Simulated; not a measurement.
CH₇FOSi₂, SMILES O[SiH2]C[SiH2]F, vertical energies of changing the electron count

Computed with the DFT code, driven from Python.

The cells in order, each with its output:

**Cell 1**
```python
from dataclasses import dataclass

import dft as az
```

**Cell 2**
```python
@dataclass
class RunConfig:
    basis: str = "STO-3G"
    method: str = "mp2"
```

**Cell 3**
```python
cfg = RunConfig()


def energy(molecule, charge=0, unpaired=0):
    calc = (
        molecule.calculation()
        .basis(gaussian=cfg.basis)
        .correlation(cfg.method, electrons="valence")
    )
    if charge:
        calc = calc.charge(charge)
    if unpaired:
        calc = calc.spin("collinear", total=unpaired)
    return calc.run().report["free_energy_ev"]

geometry_ang = [
    ("O", [-1.7865, 0.5214, -1.8589]),
    ("Si", [-0.5269, -0.1373, -1.1331]),
    ("C", [-0.3726, 0.4015, 0.6053]),
    ("Si", [1.2064, -0.495, 1.251]),
    ("F", [1.3653, -0.0574, 2.7587]),
    ("H", [-1.7303, 1.5036, -2.1567]),
    ("H", [-0.6551, -1.6007, -1.2274]),
    ("H", [0.7008, 0.2895, -1.9266]),
    ("H", [-1.2285, 0.1701, 1.2445]),
    ("H", [-0.1931, 1.4839, 0.7109]),
    ("H", [0.9199, -1.9761, 1.2616]),
    ("H", [2.3776, -0.1586, 0.5047]),
]
molecule = az.Crystal.molecule()
for symbol, xyz in geometry_ang:
    molecule = molecule.atom(symbol, xyz)
```

**Cell 4**
```python
parent = energy(molecule, 0, 0)
cation = energy(molecule, 1, 1)
print(f"E(N)   = {parent:.5f} eV")
print(f"E(N-1) = {cation:.5f} eV  (1 unpaired)")
print(f"vertical ionisation energy {cation - parent:.3f} eV")
```
Output:
```text
E(N)   = -21354.86150 eV
E(N-1) = -21348.24060 eV  (1 unpaired)
vertical ionisation energy 6.621 eV
```

At this unrelaxed geometry removing an electron costs 6.62 eV.

Caveats:
- These settings explore the input space; basis and method may be short of convergence.
- The geometry is a force-field or estimated start, not a minimum of this method, and the basis set is short of its limit. All parts are taken at fixed geometry, without zero-point energy. At an unrelaxed start these energies can be a whole eV from those at the minimum, and a small affinity can change sign.
- Finished in 1.9 s on 1 thread of Arm Neoverse V2 (shared host), peak memory 0.15 GiB.
